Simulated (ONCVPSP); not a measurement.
# How the fcfact shapes an ONCV potential for Ge

Aim: generate and test one potential in full, then change the fcfact and see what happens to hardness, ghosts and transferability.

The numbers are computed with ONCVPSP 4.0.1 (LDA (Perdew-Zunger), scalar-relativistic, spin-unpolarised reference atom).

2 further runs of the same task are left out: 2 set aside as unsound or not needed.

**1. Starting point**

Typed settings, in words:

| Item | Value |
| --- | --- |
| element | germanium (Ge, Z = 32) |
| type | optimised norm-conserving Vanderbilt (ONCV) |
| frozen core | [Ar] |
| valence charge | 14 |
| reference configuration | 3d10 4s2 4p1.5 (charge +0.5) |
| partial waves | 4s: rc 1.30 bohr, ncon 3, nbas 7, qcut 6.2 1/bohr, 1 projector; 4p: rc 1.90 bohr, ncon 3, nbas 6, qcut 3.9 1/bohr, 1 projector; 3d: rc 1.30 bohr, ncon 4, nbas 9, qcut 11.1 1/bohr, 2 projectors, debl 2.3 Ha |
| local potential | polynomial inside 1.05 bohr (lpopt 3, dvloc0 0 Ha) |
| core correction | Teter function, fcfact 1.75, rcfact 1.6 |

**2. The first potential**

File Ge.dat:

```
# ATOM AND REFERENCE CONFIGURATION
# atsym  z   nc   nv     iexc    psfile
  Ge 32.00    5    3        3      upf
#
#   n    l    f
    1    0    2.00
    2    0    2.00
    2    1    6.00
    3    0    2.00
    3    1    6.00
    3    2   10.00
    4    0    2.00
    4    1    1.50
#
# PSEUDOPOTENTIAL AND OPTIMIZATION
# lmax
    2
#
#   l,   rc,      ep,       ncon, nbas, qcut
    0    1.30    0.00    3    7    6.20
    1    1.90    0.00    3    6    3.90
    2    1.30    0.00    4    9   11.10
#
# LOCAL POTENTIAL
# lloc, lpopt,  rc(5),   dvloc0
    4    3    1.05    0.00
#
# VANDERBILT-KLEINMAN-BYLANDER PROJECTORs
# l, nproj, debl
    0    1    3.30
    1    1    1.90
    2    2    2.30
#
# MODEL CORE CHARGE
# icmod, fcfact, rcfact
    3    1.75    1.60
#
# LOG DERIVATIVE ANALYSIS
# epsh1, epsh2, depsh
   -3.00    5.00    0.02
#
# OUTPUT GRID
# rlmax, drl
    6.00    0.01
#
# TEST CONFIGURATIONS
# ncnf
    4
# nvcnf
#   n    l    f
    3
    3    2   10.00
    4    0    2.00
    4    1    2.00
#
    3
    3    2   10.00
    4    0    2.00
    4    1    1.00
#
    3
    3    2   10.00
    4    0    2.00
    4    1    0.00
#
    3
    3    2   10.00
    4    0    1.00
    4    1    3.00
#
```

Command:

```console
$ oncvpsp.x < Ge.dat > Ge.out
```

The output, Ge.out (without the consistency checks and plot data):

```text
ONCVPSP  (Optimized Norm-Conservinng Vanderbilt PSeudopotential)
scalar-relativistic version 4.0.1

#   n    l    f        energy (Ha)
    1    0    2.00    -4.0223846E+02
    2    0    2.00    -5.0483187E+01
    2    1    6.00    -4.4184817E+01
    3    0    2.00    -6.3207904E+00
    3    1    6.00    -4.3968309E+00
    3    2   10.00    -1.2424524E+00
    4    0    2.00    -5.8239948E-01
    4    1    1.50    -2.7836698E-01

Reference configufation results
  iterations    26
  all-electron total energy (Ha)   -2.09579024D+03

Begin loop to  construct optimized pseudo wave functions
and semi-local pseudopoentials for all angular momenta

Calculating optimized projector #   1

 for l=   0

    Fraction of norm inside rc  0.133751
    Optimizing pswf for qcut=   6.21 a_B^-1,  ecut=  19.30 Ha
    Residual kinetic energy error=  6.72D-04 Ha

    Energy error per electron        Cutoff
         Ha          eV             Ha
         0.01000     0.27211        5.84
         0.00100     0.02721       17.84
         0.00010     0.00272       75.23
         0.00001     0.00027      153.49

Calculating optimized projector #   1

 for l=   1

    Fraction of norm inside rc  0.250325
    Optimizing pswf for qcut=   3.91 a_B^-1,  ecut=   7.63 Ha
    Residual kinetic energy error=  3.78D-04 Ha

    Energy error per electron        Cutoff
         Ha          eV             Ha
         0.01000     0.27211        1.97
         0.00100     0.02721        5.96
         0.00010     0.00272       16.88
         0.00001     0.00027       33.95

   Wellstate for l =  2  n =  5
     eigenvalue =   1.0575
     asymptotic potential =   1.5575
     half-point radius =  4.3604

Calculating optimized projector #   1

 for l=   2

    Fraction of norm inside rc  0.913281
    Optimizing pswf for qcut=  11.10 a_B^-1,  ecut=  61.66 Ha
    Residual kinetic energy error=  1.04D-04 Ha

    Energy error per electron        Cutoff
         Ha          eV             Ha
         0.01000     0.27211       48.35
         0.00100     0.02721       55.44
         0.00010     0.00272       63.50
         0.00001     0.00027      180.84

Calculating optimized projector #   2

 for l=   2

    Fraction of norm inside rc  0.044923
    Optimizing pswf for qcut=  11.10 a_B^-1,  ecut=  61.66 Ha
    Residual kinetic energy error=  8.12D-05 Ha

    Energy error per electron        Cutoff
         Ha          eV             Ha
         0.01000     0.27211       43.32
         0.00100     0.02721       53.00
         0.00010     0.00272       60.87
         0.00001     0.00027      148.60

Construct Vanderbilt / Kleinmman-Bylander projectors

B matrix Hermiticity error, ll=   2
   1   2   -2.4047E-04

  Orthonormal projector coefficients -1.3098E+01 -4.1723E+00

Model core correction analysis
  based on d2Exc/dn_idn_j

d2excae - all-electron derivatives

   -3.247350D-02   -6.541041D-03   -3.476223D-03
   -6.540439D-03   -3.083424D-02   -2.596275D-02
   -3.475875D-03   -2.596094D-02   -2.826440D-02

d2excps - pseudofunction derivatives with no core correction

   -5.053512D-02   -7.692984D-03   -3.847173D-03
   -7.692192D-03   -3.194793D-02   -2.655968D-02
   -3.846895D-03   -2.655821D-02   -2.856566D-02

rms 2nd derivative error    6.066254E-03

rmatch, rhocmatch    0.5632   47.0958

Teter function model core charge with specified parameters

d2excps - pseudofunction derivatives with core correction

   -4.052889D-02   -7.278269D-03   -3.693378D-03
   -7.277721D-03   -3.188847D-02   -2.653422D-02
   -3.693367D-03   -2.653291D-02   -2.855401D-02

rms 2nd derivative error    2.747117E-03

Pseudoatom total energy  -87.925372

Diagnostic tests using Vanderbilt-Kleinman-Bylander pseudopotentials
  1 or more projectors used as specified by nproj input data

   l    rcore       rmatch      e in        delta e   norm test  slope test

   0   1.3013542   1.3408661  -0.5823995  -0.0000677   0.9998529   1.0001640

   1   1.9083862   1.9663290  -0.2783670   0.0000160   1.0000289   0.9995855

   2   1.3013542   1.3408661  -1.2424524  -0.0000058   1.0002018   1.0002213
   2   1.3013542   1.3408661   1.0575476   0.0000425   1.0002620   1.0002620

 Testing for bound ghosts
   n   l    E NL Schr. Eq   E Basis Diag.   E Cutoff

       0                       -0.833571    109.24  WARNING - GHOST(-)
   1   0       -0.582467       -0.538825    109.24

   2   1       -0.278351       -0.265859     26.64

   3   2       -1.242458       -1.242275    262.29

 Testing for highly-localized positive-energy ghosts
       l    <radius>/rc     E Basis Diag.   E Cutoff

Test configuration 0

   n   l     f        eae           eps        diff
   1   0  2.0000 -402.23845739
   2   0  2.0000  -50.48318748
   2   1  6.0000  -44.18481738
   3   0  2.0000   -6.32079039
   3   1  6.0000   -4.39683093
   3   2 10.0000   -1.24245244   -1.24245822   -5.78D-06
   4   0  2.0000   -0.58239948   -0.58246722   -6.77D-05
   4   1  1.5000   -0.27836698   -0.27835102    1.60D-05

    Total energies and differences
      AE_ref= -2.09579024D+03  AE_tst= -2.09579024D+03  dif=  0.00D+00
      PS_ref= -8.79253722D+01  PS_tst= -8.79253722D+01  dif= -4.72D-12
      PSP excitation error=  4.72D-12

Test configuration 1

   n   l     f        eae           eps        diff
   1   0  2.0000 -402.08062977
   2   0  2.0000  -50.32644349
   2   1  6.0000  -44.02792195
   3   0  2.0000   -6.16409306
   3   1  6.0000   -4.24012984
   3   2 10.0000   -1.08606808   -1.08522365    8.44D-04
   4   0  2.0000   -0.43912683   -0.43905039    7.64D-05
   4   1  2.0000   -0.14892182   -0.14887157    5.03D-05

    Total energies and differences
      AE_ref= -2.09579024D+03  AE_tst= -2.09589639D+03  dif= -1.06D-01
      PS_ref= -8.79253722D+01  PS_tst= -8.80315222D+01  dif= -1.06D-01
      PSP excitation error= -7.22D-06

Test configuration 2

   n   l     f        eae           eps        diff
   1   0  2.0000 -402.41758753
   2   0  2.0000  -50.66042885
   2   1  6.0000  -44.36231138
   3   0  2.0000   -6.49785183
   3   1  6.0000   -4.57387974
   3   2 10.0000   -1.41893132   -1.42009055   -1.16D-03
   4   0  2.0000   -0.74035930   -0.74068366   -3.24D-04
   4   1  1.0000   -0.42168356   -0.42185398   -1.70D-04

    Total energies and differences
      AE_ref= -2.09579024D+03  AE_tst= -2.09561576D+03  dif=  1.74D-01
      PS_ref= -8.79253722D+01  PS_tst= -8.77508433D+01  dif=  1.75D-01
      PSP excitation error= -5.38D-05

Test configuration 3

   n   l     f        eae           eps        diff
   1   0  2.0000 -402.82896647
   2   0  2.0000  -51.06524012
   2   1  6.0000  -44.76797458
   3   0  2.0000   -6.90170724
   3   1  6.0000   -4.97763329
   3   2 10.0000   -1.82065486   -1.82511307   -4.46D-03
   4   0  2.0000   -1.08907448   -1.09034371   -1.27D-03

    Total energies and differences
      AE_ref= -2.09579024D+03  AE_tst= -2.09503822D+03  dif=  7.52D-01
      PS_ref= -8.79253722D+01  PS_tst= -8.71725532D+01  dif=  7.53D-01
      PSP excitation error= -8.05D-04

Test configuration 4

   n   l     f        eae           eps        diff
   1   0  2.0000 -402.14628767
   2   0  2.0000  -50.38978502
   2   1  6.0000  -44.09119450
   3   0  2.0000   -6.22917565
   3   1  6.0000   -4.30499330
   3   2 10.0000   -1.14924808   -1.15116432   -1.92D-03
   4   0  1.0000   -0.47458542   -0.47457872    6.70D-06
   4   1  3.0000   -0.17376949   -0.17374810    2.14D-05

    Total energies and differences
      AE_ref= -2.09579024D+03  AE_tst= -2.09560080D+03  dif=  1.89D-01
      PS_ref= -8.79253722D+01  PS_tst= -8.77358519D+01  dif=  1.90D-01
      PSP excitation error= -8.05D-05
```

Run time: 2.4 s. Hardware: 1 thread, shared host.

Partial waves on a coarse radial grid (AE all-electron, PS pseudo):

| r (bohr) | 3d AE | 3d PS |
| --- | --- | --- |
| 0.095 | 0.1497 | 0.0172 |
| 0.190 | 0.5326 | 0.1246 |
| 0.285 | 0.8745 | 0.3586 |
| 0.380 | 1.0750 | 0.6819 |
| 0.475 | 1.1477 | 1.0037 |
| 0.570 | 1.1340 | 1.2282 |
| 0.665 | 1.0714 | 1.3015 |
| 0.760 | 0.9854 | 1.2336 |
| 0.855 | 0.8909 | 1.0781 |
| 0.950 | 0.7964 | 0.8997 |
| 1.045 | 0.7065 | 0.7447 |
| 1.140 | 0.6234 | 0.6305 |
| 1.235 | 0.5479 | 0.5480 |
| 1.330 | 0.4802 | 0.4801 |
| 1.425 | 0.4200 | 0.4199 |
| 1.520 | 0.3667 | 0.3666 |
| 1.615 | 0.3198 | 0.3197 |
| 1.710 | 0.2786 | 0.2785 |
| 1.805 | 0.2425 | 0.2424 |
| 1.900 | 0.2109 | 0.2109 |
| 1.995 | 0.1833 | 0.1833 |
| 2.090 | 0.1593 | 0.1593 |
| 2.185 | 0.1384 | 0.1383 |
| 2.280 | 0.1201 | 0.1201 |
| 2.375 | 0.1043 | 0.1042 |
| 2.470 | 0.0905 | 0.0904 |

Densities times 4π (e/bohr³); a dash where the program caps the true core:

| r (bohr) | pseudo valence | true core | model core |
| --- | --- | --- | --- |
| 0.095 | 0.4839 | – | 79.56 |
| 0.285 | 16 | 205.1 | 59.89 |
| 0.475 | 44.85 | 65.13 | 33.38 |
| 0.665 | 38.59 | 28.64 | 13.24 |
| 0.855 | 16.3 | 9.29 | 3.445 |
| 1.045 | 5.604 | 2.702 | 0.4849 |
| 1.235 | 2.616 | 0.7578 | 0.01806 |
| 1.425 | 1.558 | 0.2107 | 0.001092 |
| 1.615 | 1.031 | 0.05881 | 0.000883 |
| 1.805 | 0.7217 | 0.01648 | 3.689e-07 |
| 1.995 | 0.5172 | 0.004665 | 7.664e-05 |
| 2.185 | 0.3741 | 0.001332 | 6.171e-06 |
| 2.375 | 0.2713 | 0.0003835 | 6.696e-06 |

**3. Transferability, from the output's test configurations**

Energies count from the reference configuration 3d10 4s2 4p1.5; the error is all-electron less pseudo.

| valence configuration | charge | ΔE all-electron (eV) | error AE − PS (meV) |
| --- | --- | --- | --- |
| 3d10 4s2 4p2 | 0 | -2.889 | -0.2 |
| 3d10 4s2 4p1 | +1 | 4.748 | -1.5 |
| 3d10 4s2 4p0 | +2 | 20.463 | -22 |
| 3d10 4s1 4p3 | 0 | 5.155 | -2.2 |

**4. Logarithmic derivatives**

Taken from the files of the generation run. The phase is arctan(r·R′/R) of the radial function R, unwrapped, with energies in Ha. A pole is an energy at which the radial function vanishes at the test radius. The pseudo phase is shifted by a multiple of π to meet the all-electron one at the reference energy. Levels narrower than the energy grid can be missing from the poles. The last column is the largest difference on the grid between −0.5 and +0.5 Ha.

| channel | radius (bohr) | reference (Ha) | poles AE | poles PS | window around the reference with phases within 0.05 rad (Ha) | largest difference near zero (rad) |
| --- | --- | --- | --- | --- | --- | --- |
| s | 1.32 | -0.58 | none | -0.82 | -0.8 to 0.1 | 0.061 |
| p | 1.93 | -0.28 | 1.86 | 1.27, 3.53 | below 1.0 | 0.013 |
| d | 1.32 | -1.24 | -0.76 | -0.76 | the whole range | 0.000 |

Phases (rad) along the scan:

| E (Ha) | s AE | s PS | p AE | p PS |
| --- | --- | --- | --- | --- |
| -2.98 | 1.106 | 4.162 | 1.261 | 1.251 |
| -2.54 | 1.034 | 4.091 | 1.215 | 1.204 |
| -2.10 | 0.940 | 3.996 | 1.147 | 1.135 |
| -1.66 | 0.809 | 3.866 | 1.035 | 1.022 |
| -1.22 | 0.622 | 3.680 | 0.823 | 0.808 |
| -0.78 | 0.352 | 0.430 | 0.341 | 0.328 |
| -0.34 | -0.004 | 0.009 | -0.503 | -0.503 |
| 0.10 | -0.384 | -0.334 | -1.055 | -1.062 |
| 0.54 | -0.698 | -0.633 | -1.299 | -1.320 |
| 0.98 | -0.921 | -0.859 | -1.427 | -1.476 |
| 1.42 | -1.076 | -1.023 | -1.509 | -1.634 |
| 1.86 | -1.184 | -1.142 | -1.571 | -2.388 |
| 2.30 | -1.264 | -1.230 | -1.625 | -4.429 |
| 2.74 | -1.324 | -1.298 | -1.681 | -4.601 |
| 3.18 | -1.372 | -1.353 | -1.747 | -4.672 |
| 3.62 | -1.411 | -1.397 | -1.842 | -4.721 |
| 4.06 | -1.443 | -1.435 | -2.016 | -4.764 |
| 4.50 | -1.470 | -1.468 | -2.457 | -4.808 |
| 4.94 | -1.494 | -1.498 | -3.515 | -4.860 |

**5. Convergence and ghost test**

From the same output: the cutoffs (Ha) at which the residual kinetic energy of the hardest occupied pseudo-wave falls to 1 and 0.1 mHa per electron are 55 Ha and 75 Ha.

The program's own ghost test: GHOST(-) flagged for s at -22.7 eV; no localised positive-energy state flagged.

Cutoff (Ha) at which the first wave of each channel reaches a given error (Ha per electron):

| error | s | p | d |
| --- | --- | --- | --- |
| 1.0e-02 | 5.8 | 2.0 | 48.4 |
| 3.2e-03 | 13.7 | 2.8 | 51.8 |
| 1.0e-03 | 17.8 | 6.0 | 55.4 |
| 3.2e-04 | 32.3 | 8.0 | 58.4 |
| 1.0e-04 | 75.2 | 16.9 | 63.5 |
| 3.2e-05 | 95.2 | 28.1 | 126.9 |
| 1.0e-05 | 153.5 | 34.0 | 180.8 |

**6. Variant: fcfact = 2.7**

Changes to Ge.dat since step 2:

```diff
@@ -35,3 +35,3 @@
 # icmod, fcfact, rcfact
-    3    1.75    1.60
+    3    2.70    1.60
 #
```

Command:

```console
$ oncvpsp.x < Ge.dat > Ge.out
```

The output, Ge.out (without the consistency checks and plot data):

```text
ONCVPSP  (Optimized Norm-Conservinng Vanderbilt PSeudopotential)
scalar-relativistic version 4.0.1

[... all-electron levels as in step 2 ...]

Begin loop to  construct optimized pseudo wave functions
and semi-local pseudopoentials for all angular momenta

Calculating optimized projector #   1

 for l=   0

    Fraction of norm inside rc  0.133751
    Optimizing pswf for qcut=   6.21 a_B^-1,  ecut=  19.30 Ha
    Residual kinetic energy error=  6.72D-04 Ha

    Energy error per electron        Cutoff
         Ha          eV             Ha
         0.01000     0.27211        5.84
         0.00100     0.02721       17.84
         0.00010     0.00272       75.23
         0.00001     0.00027      153.49

Calculating optimized projector #   1

 for l=   1

    Fraction of norm inside rc  0.250325
    Optimizing pswf for qcut=   3.91 a_B^-1,  ecut=   7.63 Ha
    Residual kinetic energy error=  3.78D-04 Ha

    Energy error per electron        Cutoff
         Ha          eV             Ha
         0.01000     0.27211        1.97
         0.00100     0.02721        5.96
         0.00010     0.00272       16.88
         0.00001     0.00027       33.95

   Wellstate for l =  2  n =  5
     eigenvalue =   1.0575
     asymptotic potential =   1.5575
     half-point radius =  4.3604

Calculating optimized projector #   1

 for l=   2

    Fraction of norm inside rc  0.913281
    Optimizing pswf for qcut=  11.10 a_B^-1,  ecut=  61.66 Ha
    Residual kinetic energy error=  1.04D-04 Ha

    Energy error per electron        Cutoff
         Ha          eV             Ha
         0.01000     0.27211       48.35
         0.00100     0.02721       55.44
         0.00010     0.00272       63.50
         0.00001     0.00027      180.84

Calculating optimized projector #   2

 for l=   2

    Fraction of norm inside rc  0.044923
    Optimizing pswf for qcut=  11.10 a_B^-1,  ecut=  61.66 Ha
    Residual kinetic energy error=  8.12D-05 Ha

    Energy error per electron        Cutoff
         Ha          eV             Ha
         0.01000     0.27211       43.32
         0.00100     0.02721       53.00
         0.00010     0.00272       60.87
         0.00001     0.00027      148.60

Construct Vanderbilt / Kleinmman-Bylander projectors

B matrix Hermiticity error, ll=   2
   1   2   -2.4047E-04

  Orthonormal projector coefficients -1.3098E+01 -4.1723E+00

Model core correction analysis
  based on d2Exc/dn_idn_j

d2excae - all-electron derivatives

   -3.247350D-02   -6.541041D-03   -3.476223D-03
   -6.540439D-03   -3.083424D-02   -2.596275D-02
   -3.475875D-03   -2.596094D-02   -2.826440D-02

d2excps - pseudofunction derivatives with no core correction

   -5.053512D-02   -7.692984D-03   -3.847173D-03
   -7.692192D-03   -3.194793D-02   -2.655968D-02
   -3.846895D-03   -2.655821D-02   -2.856566D-02

rms 2nd derivative error    6.066254E-03

rmatch, rhocmatch    0.5632   47.0958

Teter function model core charge with specified parameters

d2excps - pseudofunction derivatives with core correction

   -3.721677D-02   -7.123925D-03   -3.631601D-03
   -7.123365D-03   -3.186195D-02   -2.652246D-02
   -3.631289D-03   -2.652085D-02   -2.854855D-02

rms 2nd derivative error    1.666338E-03

Pseudoatom total energy  -88.146284

Diagnostic tests using Vanderbilt-Kleinman-Bylander pseudopotentials
  1 or more projectors used as specified by nproj input data

   l    rcore       rmatch      e in        delta e   norm test  slope test

   0   1.3013542   1.3408661  -0.5823995  -0.0000677   0.9998529   1.0001640

   1   1.9083862   1.9663290  -0.2783670   0.0000160   1.0000289   0.9995855

   2   1.3013542   1.3408661  -1.2424524  -0.0000058   1.0002018   1.0002213
   2   1.3013542   1.3408661   1.0575476   0.0000425   1.0002620   1.0002620

 Testing for bound ghosts
   n   l    E NL Schr. Eq   E Basis Diag.   E Cutoff

       0                       -0.833571    109.24  WARNING - GHOST(-)
   1   0       -0.582467       -0.538825    109.24

   2   1       -0.278351       -0.265859     26.64

   3   2       -1.242458       -1.242275    262.29

 Testing for highly-localized positive-energy ghosts
       l    <radius>/rc     E Basis Diag.   E Cutoff

Test configuration 0

   n   l     f        eae           eps        diff
   1   0  2.0000 -402.23845739
   2   0  2.0000  -50.48318748
   2   1  6.0000  -44.18481738
   3   0  2.0000   -6.32079039
   3   1  6.0000   -4.39683093
   3   2 10.0000   -1.24245244   -1.24245822   -5.78D-06
   4   0  2.0000   -0.58239948   -0.58246722   -6.77D-05
   4   1  1.5000   -0.27836698   -0.27835102    1.60D-05

    Total energies and differences
      AE_ref= -2.09579024D+03  AE_tst= -2.09579024D+03  dif=  0.00D+00
      PS_ref= -8.81462844D+01  PS_tst= -8.81462844D+01  dif= -2.70D-12
      PSP excitation error=  2.70D-12

Test configuration 1

   n   l     f        eae           eps        diff
   1   0  2.0000 -402.08062977
   2   0  2.0000  -50.32644349
   2   1  6.0000  -44.02792195
   3   0  2.0000   -6.16409306
   3   1  6.0000   -4.24012984
   3   2 10.0000   -1.08606808   -1.08522427    8.44D-04
   4   0  2.0000   -0.43912683   -0.43904993    7.69D-05
   4   1  2.0000   -0.14892182   -0.14887146    5.04D-05

    Total energies and differences
      AE_ref= -2.09579024D+03  AE_tst= -2.09589639D+03  dif= -1.06D-01
      PS_ref= -8.81462844D+01  PS_tst= -8.82524342D+01  dif= -1.06D-01
      PSP excitation error= -7.39D-06

Test configuration 2

   n   l     f        eae           eps        diff
   1   0  2.0000 -402.41758753
   2   0  2.0000  -50.66042885
   2   1  6.0000  -44.36231138
   3   0  2.0000   -6.49785183
   3   1  6.0000   -4.57387974
   3   2 10.0000   -1.41893132   -1.42008951   -1.16D-03
   4   0  2.0000   -0.74035930   -0.74068467   -3.25D-04
   4   1  1.0000   -0.42168356   -0.42185439   -1.71D-04

    Total energies and differences
      AE_ref= -2.09579024D+03  AE_tst= -2.09561576D+03  dif=  1.74D-01
      PS_ref= -8.81462844D+01  PS_tst= -8.79717544D+01  dif=  1.75D-01
      PSP excitation error= -5.48D-05

Test configuration 3

   n   l     f        eae           eps        diff
   1   0  2.0000 -402.82896647
   2   0  2.0000  -51.06524012
   2   1  6.0000  -44.76797458
   3   0  2.0000   -6.90170724
   3   1  6.0000   -4.97763329
   3   2 10.0000   -1.82065486   -1.82511301   -4.46D-03
   4   0  2.0000   -1.08907448   -1.09035104   -1.28D-03

    Total energies and differences
      AE_ref= -2.09579024D+03  AE_tst= -2.09503822D+03  dif=  7.52D-01
      PS_ref= -8.81462844D+01  PS_tst= -8.73934635D+01  dif=  7.53D-01
      PSP excitation error= -8.07D-04

Test configuration 4

   n   l     f        eae           eps        diff
   1   0  2.0000 -402.14628767
   2   0  2.0000  -50.38978502
   2   1  6.0000  -44.09119450
   3   0  2.0000   -6.22917565
   3   1  6.0000   -4.30499330
   3   2 10.0000   -1.14924808   -1.15117431   -1.93D-03
   4   0  1.0000   -0.47458542   -0.47458198    3.44D-06
   4   1  3.0000   -0.17376949   -0.17374839    2.11D-05

    Total energies and differences
      AE_ref= -2.09579024D+03  AE_tst= -2.09560080D+03  dif=  1.89D-01
      PS_ref= -8.81462844D+01  PS_tst= -8.79567617D+01  dif=  1.90D-01
      PSP excitation error= -8.28D-05
```

Wall time 2.3 s (1 thread, shared host).

The tests as a table, with energies relative to 3d10 4s2 4p1.5.

```tsv
valence configuration	charge	ΔE all-electron (eV)	error AE − PS (meV)
3d10 4s2 4p2	0	-2.889	-0.2
3d10 4s2 4p1	+1	4.748	-1.5
3d10 4s2 4p0	+2	20.463	-22
3d10 4s1 4p3	0	5.155	-2.3
```

Compared with the first run, the loose cutoff stays at 55 Ha, the largest test error stays at -22 meV and a bound ghost remains (s). The cutoff and ghost tests hold the potential at its reference, so a core or compensation setting can't move them.

(Part 1 of 2 ends here.)
